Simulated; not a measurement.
# Sb2Au: energies, forces and stress near the listed structure

How do energy, forces, pressure and gap of Sb2Au change under random distortions, distortions along a subgroup's directions, distortions that keep the symmetry? Each case is one self-consistent run.

Program: an electronic-structure code. Level of theory: DFT PBEsol, scalar-relativistic, plane waves, PAW. These are calculated values, not measurements.

## (1) The system as given

It takes space group Fm-3m (No. 225, cubic). Conventional cell: a = 6.656 Å, b = 6.656 Å, c = 6.656 Å, α = 90.00°, β = 90.00°, γ = 90.00°. Around Sb (site symmetry -43m) lie 4 Au at 2.88 Å. Around Au (site symmetry m-3m) lie 8 Sb at 2.88 Å.

Coordinates:

```cif
data_structure
_symmetry_space_group_name_H-M 'Fm-3m'
_symmetry_Int_Tables_number 225
_cell_length_a 6.6560
_cell_length_b 6.6560
_cell_length_c 6.6560
_cell_angle_alpha 90.000
_cell_angle_beta 90.000
_cell_angle_gamma 90.000
_cell_volume 294.88
loop_
_atom_site_label
_atom_site_type_symbol
_atom_site_symmetry_multiplicity
_atom_site_Wyckoff_symbol
_atom_site_fract_x
_atom_site_fract_y
_atom_site_fract_z
_atom_site_occupancy
Sb1 Sb 8 c 0.25000 0.75000 0.75000 1
Au1 Au 4 a 0.00000 0.00000 0.00000 1
```

The structure comes from the Crystallography Open Database.

## (2) All atoms moved at random

The change: strain xx, yy, zz, yz, xz, xy = -0.3, -0.8, -1.3, -0.1, -0.2, +0.3 %; atoms moved by 0.10 Å root mean square, at most 0.13 Å.

Contents of input.yaml:

```yaml
crystal:
  lattice:
    - [0.0034944, 3.29518592, 3.28094208]
    - [3.31162624, 0.00489216, 3.27954432]
    - [3.32730112, 3.30946304, -0.01078272]
  atoms:
    - { symbol: Sb, position: [0.2422220553, 0.2640820312, 0.2513596755] }
    - { symbol: Sb, position: [0.726633113, 0.7611283053, 0.7543344351] }
    - { symbol: Au, position: [0.0311463341, -0.0252118389, -0.005695613] }
basis:
  ecutwfc: 420
kpoints:
  mp_grid: { grid: [10, 10, 10] }
hamiltonian:
  xc: pbesol
scf:
  occupations: { method: gaussian, width: 0.1 }
output:
  forces: true
  stress: true
  eigenvalues: true
```

Launch:

```
dft run input.yaml --threads 1 --pin off --max-ram 1331MiB --backend cpu --events-out ev --progress --plain --runs-dir out
```

## (3) A distortion that keeps the symmetry

Contents of input.yaml:

```yaml
crystal:
  lattice:
    - [0.0, 3.20566272, 3.20566272]
    - [3.20566272, 0.0, 3.20566272]
    - [3.20566272, 3.20566272, 0.0]
  atoms:
    - { symbol: Sb, position: [0.25, 0.25, 0.25] }
    - { symbol: Sb, position: [0.75, 0.75, 0.75] }
    - { symbol: Au, position: [0.0, 0.0, 0.0] }
basis:
  ecutwfc: 420
kpoints:
  mp_grid: { grid: [12, 12, 12] }
hamiltonian:
  xc: pbesol
scf:
  occupations: { method: gaussian, width: 0.1 }
output:
  forces: true
  stress: true
  eigenvalues: true
```

## (4) Strain and moves within a subgroup

Contents of input.yaml:

```yaml
crystal:
  lattice:
    - [0.178048, 3.27781376, 3.14332928]
    - [3.5764352, -0.11874304, 3.44012032]
    - [3.56026112, 3.55843072, -0.10256896]
  atoms:
    - { symbol: Sb, position: [0.2922853509, 0.2152057078, 0.2494553863] }
    - { symbol: Sb, position: [0.7077146491, 0.7847942922, 0.7505446137] }
    - { symbol: Au, position: [0.0, 0.0, 0.0] }
basis:
  ecutwfc: 420
kpoints:
  mp_grid: { grid: [10, 10, 10] }
hamiltonian:
  xc: pbesol
scf:
  occupations: { method: gaussian, width: 0.1 }
output:
  forces: true
  stress: true
  eigenvalues: true
```

## (5) A distortion that keeps the symmetry

Contents of input.yaml:

```yaml
crystal:
  lattice:
    - [0.0, 3.20276736, 3.20276736]
    - [3.20276736, 0.0, 3.20276736]
    - [3.20276736, 3.20276736, 0.0]
  atoms:
    - { symbol: Sb, position: [0.25, 0.25, 0.25] }
    - { symbol: Sb, position: [0.75, 0.75, 0.75] }
    - { symbol: Au, position: [0.0, 0.0, 0.0] }
basis:
  ecutwfc: 420
kpoints:
  mp_grid: { grid: [12, 12, 12] }
hamiltonian:
  xc: pbesol
scf:
  occupations: { method: gaussian, width: 0.1 }
output:
  forces: true
  stress: true
  eigenvalues: true
  populations: true
```

## (6) A distortion that keeps the symmetry

Edit input.yaml of step 5 so:

```diff
@@ -2,5 +2,5 @@
   lattice:
-    - [0.0, 3.20276736, 3.20276736]
-    - [3.20276736, 0.0, 3.20276736]
-    - [3.20276736, 3.20276736, 0.0]
+    - [0.0, 3.31721728, 3.31721728]
+    - [3.31721728, 0.0, 3.31721728]
+    - [3.31721728, 3.31721728, 0.0]
   atoms:
```

## (7) A distortion that keeps the symmetry

Edit input.yaml of step 6 so:

```diff
@@ -2,5 +2,5 @@
   lattice:
-    - [0.0, 3.31721728, 3.31721728]
-    - [3.31721728, 0.0, 3.31721728]
-    - [3.31721728, 3.31721728, 0.0]
+    - [0.0, 3.28916224, 3.28916224]
+    - [3.28916224, 0.0, 3.28916224]
+    - [3.28916224, 3.28916224, 0.0]
   atoms:
@@ -21,2 +21 @@
   eigenvalues: true
-  populations: true
```

**Question.** What will these runs give? Wanted: for each run, case; energy; pressure; largest force.

**Answer**, as computed:

| step | case | energy (meV/atom) | pressure (GPa) | largest force (eV/Å) | gap on the mesh (eV) |
| --- | --- | --- | --- | --- | --- |
| 2 | all atoms moved at random | +0.0 | 8.9 | 1.20 | 0.00 |
| 3 | a distortion that keeps the symmetry | +128.2* | 20.6 | 0.00 | 0.00 |
| 4 | strain and moves within a subgroup | +21.1 | 2.1 | 1.39 | 0.00 |
| 5 | a distortion that keeps the symmetry | +136.0* | 21.0 | 0.00 | 0.00 |
| 6 | a distortion that keeps the symmetry | -59.1* | 6.1 | 0.00 | 0.00 |
| 7 | a distortion that keeps the symmetry | -30.4* | 9.1 | 0.00 | 0.00 |

Energies are counted from step 2, with the smearing taken to zero; a star marks another k mesh, which blurs the difference by a few meV. A gap of 0.00 means a metal on the mesh.

**Reading.** Among the distorted cells of the listed formula and level the largest force, 1.39 eV/Å, acts on Sb1 in step 4. In these cells pressure follows the volume: 21.0 GPa in the smallest cell, 2.1 GPa in the largest. The distorted cells of the listed formula and level are metallic on the mesh. These runs have no spin-orbit coupling; with Au, Sb it would split and shift bands.

Cost: 6 timed runs behind this (PBEsol single point; inputs of 3 atoms) took 8.3 s to 2.1 min of wall time each (median 11 s), on one thread (processor not recorded). The program was a development build.
